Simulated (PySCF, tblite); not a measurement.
# C7H10BFSi: geometry, infrared bands and NMR shifts

Aim: predict the infrared bands and NMR shifts of C7H10BFSi (`CC#C[Si@@H](BF)[C@H]1C=C1C`).

The runs use tblite 0.8.0 and PySCF 2.14.0, with density-fitted response routines of our own; the level of theory stands in each step. All values are computed, except where a source is named. Atoms are numbered from 0 throughout.

## 1. The molecule as given

20 atoms, charge 0, multiplicity 1; geometry from: force field or distance geometry start.

Bonds of the start (Å): C0–C1 1.49, C1–C2 1.21, C2–Si3 1.83, Si3–B4 1.95, B4–F5 1.44, Si3–C6 1.85, C6–C7 1.49, C7–C8 1.33, C8–C9 1.51, C8–C6 1.48, C0–H10 1.11, C0–H11 1.11, C0–H12 1.11, Si3–H13 1.48, B4–H14 1.21, C6–H15 1.11, C7–H16 1.09, C9–H17 1.11, C9–H18 1.09, C9–H19 1.12.

## 2. Optimising the geometry with GFN2-xTB

What the job is given:

```
{"job": {"kind": "relax", "xc": "GFN2-xTB", "basis": "xTB"}, "charge": 0, "multiplicity": 1}
C      3.010500    -1.693400    -0.945800
C      2.049200    -0.687900    -0.417300
C      1.296600     0.135600     0.051300
Si     0.167100     1.403600     0.726500
B      0.631000     3.148800     0.002400
F      1.679100     3.902000     0.642500
C     -1.576000     0.978000     0.296600
C     -1.704700     0.325000    -1.036800
C     -1.990500    -0.421500     0.029300
C     -2.449300    -1.796000     0.460000
H      4.003300    -1.233900    -1.108800
H      2.654200    -2.052900    -1.936700
H      3.073000    -2.520700    -0.202100
H      0.354900     1.407000     2.198800
H      0.469400     3.303900    -1.182900
H     -2.332900     1.728900     0.617000
H     -1.600000     0.499100    -2.108900
H     -3.543700    -1.726200     0.607400
H     -1.882000    -2.190300     1.300300
H     -2.314300    -2.498600    -0.405500
```

Started as:

```
> OMP_NUM_THREADS=1 python probes_run.py task.json out
```

This one command runs all jobs of the session in turn.

Log:

```text
step      E/eV     max force
  0    -751.44559    3.177
  1    -751.87651    1.583
  2    -752.00457    2.062
  3    -752.07714    1.053
  4    -752.13147    1.253
  5    -752.16659    1.299
  6    -752.20611    0.533
  7    -752.21862    0.213
  8    -752.22548    0.200
  9    -752.23232    0.211
 10    -752.23924    0.236
 11    -752.24496    0.189
 12    -752.24953    0.129
 13    -752.25363    0.162
 14    -752.25778    0.162
 15    -752.26147    0.139
 16    -752.26412    0.103
 17    -752.26633    0.103
 18    -752.26890    0.150
 19    -752.27186    0.165
 20    -752.27464    0.140
 21    -752.27677    0.097
 22    -752.27834    0.099
 23    -752.27968    0.104
 24    -752.28094    0.090
 25    -752.28212    0.082
 26    -752.28318    0.088
 27    -752.28415    0.091
 28    -752.28502    0.075
 29    -752.28584    0.069
 30    -752.28677    0.087
 31    -752.28776    0.092
 32    -752.28871    0.080
 33    -752.28959    0.087
 34    -752.29062    0.094
 35    -752.29200    0.158
 36    -752.29359    0.168
 37    -752.29480    0.099
 38    -752.29542    0.066
 39    -752.29585    0.062
 40    -752.29650    0.108
 41    -752.29750    0.142
 42    -752.29874    0.123
 43    -752.29997    0.088
 44    -752.30114    0.084
 45    -752.30236    0.115
 46    -752.30357    0.116
 47    -752.30450    0.091
 48    -752.30516    0.094
 49    -752.30582    0.081
 50    -752.30670    0.112
 51    -752.30777    0.111
 52    -752.30877    0.076
 53    -752.30966    0.085
 54    -752.31059    0.098
 55    -752.31188    0.111
 56    -752.31271    0.082
 57    -752.31340    0.040
 58    -752.31376    0.044
 59    -752.31410    0.043
 60    -752.31459    0.052
 61    -752.31522    0.052
 62    -752.31578    0.045
 63    -752.31611    0.051
 64    -752.31635    0.050
 65    -752.31662    0.044
 66    -752.31700    0.035
 67    -752.31721    0.032
 68    -752.31746    0.030
 69    -752.31764    0.031
 70    -752.31788    0.036
 71    -752.31815    0.039
 72    -752.31847    0.042
 73    -752.31882    0.044
 74    -752.31920    0.046
 75    -752.31964    0.051
 76    -752.32013    0.054
 77    -752.32064    0.059
 78    -752.32113    0.057
 79    -752.32166    0.053
 80    -752.32222    0.065
 81    -752.32276    0.060
 82    -752.32321    0.072
 83    -752.32332    0.109
 84    -752.32398    0.057
 85    -752.32433    0.042
 86    -752.32471    0.025
 87    -752.32488    0.032
 88    -752.32505    0.030
 89    -752.32519    0.031
 90    -752.32545    0.034
 91    -752.32575    0.043
 92    -752.32628    0.051
 93    -752.32684    0.054
 94    -752.32732    0.055
 95    -752.32763    0.070
 96    -752.32814    0.053
 97    -752.32856    0.044
 98    -752.32892    0.028
 99    -752.32909    0.028
100    -752.32930    0.029
101    -752.32945    0.026
102    -752.32961    0.034
103    -752.32974    0.024
104    -752.32991    0.034
105    -752.33006    0.039
106    -752.33017    0.033
107    -752.33025    0.033
108    -752.33033    0.021
109    -752.33037    0.050
110    -752.33041    0.033
111    -752.33046    0.044
112    -752.33051    0.023
113    -752.33062    0.021
114    -752.33066    0.018
115    -752.33071    0.013
116    -752.33073    0.011
117    -752.33076    0.015
118    -752.33080    0.016
119    -752.33085    0.015
120    -752.33092    0.018
121    -752.33102    0.020
122    -752.33113    0.022
123    -752.33122    0.019
124    -752.33128    0.021
125    -752.33135    0.020
126    -752.33145    0.024
127    -752.33158    0.025
128    -752.33170    0.024
129    -752.33180    0.024
130    -752.33190    0.024
131    -752.33202    0.030
132    -752.33214    0.057
133    -752.33227    0.034
134    -752.33239    0.023
135    -752.33255    0.031
136    -752.33263    0.036
137    -752.33284    0.043
138    -752.33301    0.042
139    -752.33319    0.027
140    -752.33329    0.052
141    -752.33339    0.023
142    -752.33348    0.023
143    -752.33357    0.018
144    -752.33366    0.024
145    -752.33370    0.019
146    -752.33373    0.018
147    -752.33375    0.016
148    -752.33378    0.016
149    -752.33380    0.013
150    -752.33382    0.010
```

Along the way: (not every step is listed)

| step | energy from step 0 (eV) | largest force (eV/Å) |
| --- | --- | --- |
| 0 | 0.0000 | 3.1771 |
| 1 | -0.4309 | 1.5831 |
| 2 | -0.5590 | 2.0616 |
| 3 | -0.6315 | 1.0531 |
| 4 | -0.6859 | 1.2534 |
| 5 | -0.7210 | 1.2987 |
| 6 | -0.7605 | 0.5325 |
| 7 | -0.7730 | 0.2135 |
| 8 | -0.7799 | 0.1999 |
| 21 | -0.8312 | 0.0965 |
| 34 | -0.8450 | 0.0942 |
| 47 | -0.8589 | 0.0914 |
| 60 | -0.8690 | 0.0519 |
| 73 | -0.8732 | 0.0439 |
| 86 | -0.8791 | 0.0253 |
| 99 | -0.8835 | 0.0277 |
| 112 | -0.8849 | 0.0226 |
| 125 | -0.8858 | 0.0198 |
| 138 | -0.8874 | 0.0422 |
| 145 | -0.8881 | 0.0186 |
| 146 | -0.8881 | 0.0178 |
| 147 | -0.8882 | 0.0160 |
| 148 | -0.8882 | 0.0162 |
| 149 | -0.8882 | 0.0132 |
| 150 | -0.8882 | 0.0099 |

Distances of close pairs at the start and the end, largest changes first:

| bond | before (Å) | after (Å) | change (Å) |
| --- | --- | --- | --- |
| B4–F5 | 1.441 | 1.320 | -0.121 |
| Si3–C6 | 1.845 | 1.905 | +0.060 |
| C8–C9 | 1.512 | 1.462 | -0.049 |
| C0–C1 | 1.488 | 1.448 | -0.040 |
| C7–C8 | 1.332 | 1.296 | -0.037 |
| C9–H19 | 1.123 | 1.089 | -0.034 |
| C7–H16 | 1.091 | 1.061 | -0.030 |
| C6–C8 | 1.484 | 1.512 | +0.028 |

The next job starts from the end point, and lists it.

## 3. Harmonic vibrations with GFN2-xTB

What the job is given:

```
{"job": {"kind": "ir", "xc": "GFN2-xTB", "basis": "xTB"}, "charge": 0, "multiplicity": 1}
C      2.797625    -1.849760    -0.914099
C      1.971875    -0.788092    -0.378727
C      1.291732     0.101917     0.066484
Si     0.206619     1.455601     0.721650
B      0.755697     3.234058     0.068912
F      0.611509     4.292454     0.844044
C     -1.545387     0.996793     0.131233
C     -1.792814     0.363501    -1.222459
C     -1.901431    -0.433203    -0.206503
C     -2.126118    -1.736890     0.416750
H      3.798641    -1.472959    -1.125108
H      2.361804    -2.231547    -1.837507
H      2.871363    -2.666242    -0.195609
H      0.213610     1.282543     2.192922
H      1.194404     3.486220    -0.997857
H     -2.352910     1.618115     0.528801
H     -1.829330     0.555673    -2.265293
H     -2.936974    -1.671501     1.142992
H     -1.222191    -2.037043     0.947518
H     -2.372873    -2.488958    -0.330879
```

Log:

```text
mode    cm-1     km/mol
  1      16.5      0.20
  2      26.4      0.02
  3      30.2      0.26
  4      43.5      0.05
  5      70.0      0.08
  6      91.7      1.01
  7     116.7      0.06
  8     139.9      0.70
  9     175.3      6.91
 10     213.2     15.94
 11     251.4      2.35
 12     297.3      2.67
 13     313.1      0.90
 14     320.9      1.35
 15     351.6     20.56
 16     395.6      7.09
 17     536.1     27.70
 18     597.3     83.63
 19     616.3      5.64
 20     650.8     47.26
 21     653.2     92.13
 22     674.7    146.27
 23     710.5     27.09
 24     732.3     54.92
 25     917.6      1.91
 26     994.7      5.85
 27    1014.4      9.92
 28    1016.1      5.44
 29    1017.8      4.74
 30    1038.1     10.11
 31    1068.7     41.87
 32    1075.2     24.19
 33    1097.6      2.77
 34    1189.9     16.80
 35    1252.6    303.13
 36    1280.9     47.32
 37    1383.4      1.03
 38    1383.8      5.37
 39    1454.4      5.34
 40    1454.7      6.29
 41    1457.9      3.46
 42    1464.5      6.64
 43    1903.9     26.06
 44    2108.5    399.67
 45    2320.7    174.45
 46    2558.8    139.84
 47    2886.9    116.01
 48    2992.6     19.97
 49    2998.1     19.41
 50    2998.6     20.92
 51    3004.8     17.44
 52    3006.3     28.78
 53    3018.0     33.52
 54    3237.5     11.76
```

The strongest bands and the atoms that carry them (share of the mass-weighted mode):

| cm⁻¹ | km/mol | atoms |
| --- | --- | --- |
| 597 | 83.6 | H13 47 %, H14 26 %, B4 17 % |
| 653 | 92.1 | H16 53 %, H13 17 %, C7 15 % |
| 675 | 146.3 | H13 63 %, B4 16 %, H14 11 % |
| 1253 | 303.1 | B4 63 %, F5 24 % |
| 2108 | 399.7 | H13 97 % |
| 2321 | 174.4 | C1 53 %, C2 46 % |
| 2559 | 139.8 | H14 92 % |
| 2887 | 116.0 | H15 93 % |

## 4. NMR shieldings: PBE0/pcSseg-1

Settings changed since step 3:

```diff
@@ -1,2 +1,2 @@
-{"job": {"kind": "ir", "xc": "GFN2-xTB", "basis": "xTB"}, "charge": 0, "multiplicity": 1}
+{"job": {"kind": "nmr", "xc": "PBE0", "basis": "pcSseg-1"}, "charge": 0, "multiplicity": 1}
 C      2.797625    -1.849760    -0.914099
```

Level: GIAO PBE0/pcSseg-1 NMR shielding, non-relativistic, gas phase.

Log:

```text
coarse grid: 17600 points
cycle   1  E = -686.0544199201  dE =  1.269e+00  |g| = 6.187e-01  |ddm| = 4.351e+00
cycle   2  E = -686.0032810716  dE =  5.114e-02  |g| = 8.303e-01  |ddm| = 1.418e+00
cycle   3  E = -686.1375333976  dE = -1.343e-01  |g| = 1.315e-01  |ddm| = 8.049e-01
cycle   4  E = -686.1404320966  dE = -2.899e-03  |g| = 6.084e-02  |ddm| = 1.323e-01
cycle   5  E = -686.1412240207  dE = -7.919e-04  |g| = 2.737e-02  |ddm| = 6.523e-02
cycle   6  E = -686.1413898916  dE = -1.659e-04  |g| = 4.072e-03  |ddm| = 2.416e-02
cycle   7  E = -686.1413938888  dE = -3.997e-06  |g| = 1.353e-03  |ddm| = 8.125e-03
final grid: 166920 points
cycle   8  E = -686.2057792005  dE = -5.409e-05  |g| = 7.663e-03  |ddm| = 4.188e-02
cycle   9  E = -686.2057758267  dE =  3.374e-06  |g| = 8.482e-03  |ddm| = 1.904e-02
cycle  10  E = -686.2057947375  dE = -1.891e-05  |g| = 9.213e-04  |ddm| = 1.095e-02
cycle  11  E = -686.2057949375  dE = -2.000e-07  |g| = 3.430e-04  |ddm| = 1.316e-03
cycle  12  E = -686.2057949619  dE = -2.441e-08  |g| = 1.339e-04  |ddm| = 4.100e-04
cycle  13  E = -686.2057949663  dE = -4.321e-09  |g| = 3.557e-05  |ddm| = 1.522e-04
cycle  14  E = -686.2057949665  dE = -2.753e-10  |g| = 1.467e-05  |ddm| = 4.937e-05
converged SCF energy = -686.2057949665

GIAO shielding tensors (ppm)
atom      isotropic    diamagn.    paramagn.     s11        s22        s33       span
  0 C      180.774     251.668     -70.894    172.193    172.800    197.330     25.136
  1 C       72.067     274.991    -202.924    -27.679    -20.455    264.334    292.012
  2 C      104.131     260.907    -156.777     21.191     23.449    267.752    246.560
  3 Si     421.828     883.519    -461.692    388.999    434.860    441.623     52.624
  4 B       27.607     194.607    -167.000    -61.420     56.530     87.712    149.132
  5 F      111.342     461.724    -350.381   -148.788    -67.796    550.611    699.400
  6 C      179.573     250.751     -71.178    141.025    147.484    250.209    109.184
  7 C       79.410     256.561    -177.151    -61.593    124.280    175.543    237.136
  8 C       58.189     263.228    -205.039    -91.075     94.045    171.597    262.673
  9 C      172.075     249.041     -76.966    155.279    174.812    186.135     30.856
 10 H       29.659      26.078       3.581     24.487     27.730     36.760     12.273
 11 H       29.699      30.500      -0.802     24.530     28.609     35.957     11.427
 12 H       29.728      28.731       0.998     24.758     28.067     36.359     11.601
 13 H       27.265      30.734      -3.469     24.493     25.372     31.930      7.437
 14 H       25.304      29.623      -4.320     22.204     24.796     28.911      6.707
 15 H       31.104      31.621      -0.517     23.974     27.797     41.541     17.567
 16 H       25.111      35.448     -10.337     21.106     25.729     28.498      7.392
 17 H       29.455      27.602       1.853     25.264     26.729     36.373     11.109
 18 H       29.179      32.728      -3.548     24.347     28.593     34.597     10.250
 19 H       29.153      28.456       0.697     24.932     27.292     35.236     10.304
```

Run time: 2.8 min. Hardware: 1 thread of Intel Xeon at 2.50GHz, shared host; peak memory 1.1 GiB.

Shifts follow as δ = σ(reference) − σ, with reference shieldings (ppm) from runs at the same level and on the same kind of geometry: 1H TMS 31.72, 13C TMS 186.9, 29Si TMS 349.2, 19F CFCl3 170.9, 11B BF3·OEt2 100.1. The references are single molecules in the gas phase, so shifts against H2O, NH3, PH3, H3PO4 or CFCl3 are not on the usual liquid scales and can be off by tens of ppm. Atoms listed in one row are averaged.

| atoms | environment | σ (ppm) | δ (ppm) | δ scaled to CDCl3 |
| --- | --- | --- | --- | --- |
| C8 | fully substituted alkene carbon | 58.2 | 128.7 | 123.7 |
| C1 | alkyne carbon | 72.1 | 114.9 | 110.2 |
| C7 | alkene CH | 79.4 | 107.5 | 103.0 |
| C2 | alkyne carbon | 104.1 | 82.8 | 78.9 |
| C9 | allylic methyl carbon | 172.1 | 14.8 | 12.6 |
| C6 | three-membered-ring carbon | 179.6 | 7.4 | 5.3 |
| C0 | propargylic methyl carbon | 180.8 | 6.2 | 4.1 |
| H16 | hydrogen on an alkene CH | 25.11 | 6.61 | 6.33 |
| H14 | hydrogen on a boron bonded to F, Si | 25.30 | 6.41 | – |
| H13 | hydrogen on a silicon bonded to 2 C, B | 27.27 | 4.45 | – |
| H17, H18, H19 | hydrogen on an allylic methyl carbon | 29.26 | 2.45 | 2.42 |
| H10, H11, H12 | hydrogen on a propargylic methyl carbon | 29.70 | 2.02 | 2.01 |
| H15 | hydrogen on a three-membered-ring carbon | 31.10 | 0.61 | 0.68 |
| Si3 | silicon bonded to 2 C, B, H | 421.8 | -72.7 | – |
| B4 | boron bonded to F, Si, H | 27.6 | 72.5 | – |
| F5 | fluorine bonded to B | 111.3 | 59.6 | – |

The scaled column applies a straight-line fit of computed shieldings to shifts measured in CDCl3, and one for carbons that bear F (root-mean-square error 0.16 ppm for H, 1.9 ppm for C).

Charges from the same density, by scheme (e):

| atoms | Mulliken | IAO | Hirshfeld | ESP fit |
| --- | --- | --- | --- | --- |
| C0 | -0.16 | -0.44 | -0.09 | -0.54 |
| C1 | -0.18 | -0.01 | -0.03 | 0.25 |
| C2 | -0.41 | -0.37 | -0.18 | -0.48 |
| Si3 | 0.65 | 0.71 | 0.27 | 0.20 |
| B4 | 0.28 | 0.17 | 0.16 | 0.53 |
| F5 | -0.27 | -0.29 | -0.12 | -0.28 |
| C6 | -0.45 | -0.39 | -0.14 | -0.11 |
| C7 | -0.14 | -0.18 | -0.06 | -0.41 |
| C8 | -0.08 | 0.05 | 0.02 | 0.30 |
| C9 | -0.18 | -0.43 | -0.10 | -0.60 |

Mayer bond orders: C0–C1 1.17, C1–C2 2.58, C2–Si3 0.96, Si3–B4 0.94, B4–F5 1.13, Si3–C6 0.86, C6–C7 0.92, C7–C8 1.69, C8–C9 1.12, C8–C6 0.88.

Ring of atoms C6, C7, C8: NICS(0) -30.4, NICS(1) -6.5, NICS(1)zz -16.1 ppm (means of both faces).

In rings of three or four atoms NICS is ruled by the nearby σ bonds, so it says little on aromaticity.

## 5. Results

| quantity | value |
| --- | --- |
| strongest single infrared mode (GFN2-xTB) | 2108 cm⁻¹, 400 km/mol |
| zero-point energy (GFN2-xTB) | 89.5 kcal/mol |
| 13C shifts against TMS (PBE0/pcSseg-1) | 128.7, 114.9, 107.5, 82.8, 14.8, 7.4, 6.2 ppm |
| 1H shifts against TMS (PBE0/pcSseg-1, means over atoms taken as alike) | 6.61, 6.41, 4.45, 2.45, 2.02, 0.61 ppm |
| 29Si shifts against TMS (PBE0/pcSseg-1) | -72.7 ppm |
| 11B shifts against BF3·OEt2 (PBE0/pcSseg-1) | 72.5 ppm |
| 19F shifts against CFCl3 (PBE0/pcSseg-1) | 59.6 ppm |

**Reading.** Relaxing lowered the energy by 0.888 eV in 150 steps; the close pair that moved most is B4–F5, from 1.441 to 1.320 Å. All 54 modes are real, so the xTB geometry is a minimum. The strongest single mode, at 2108 cm⁻¹, moves mainly H13. Unscaled tight-binding wavenumbers are off by several per cent, some by more. Its intensities can rank the bands wrongly. H16 (hydrogen on an alkene CH) lies farthest downfield among hydrogen, at 6.61 ppm; olefinic region. At PBE0/pcSseg-1: The largest span, 699 ppm, is at F5, where the paramagnetic term is -350 ppm.
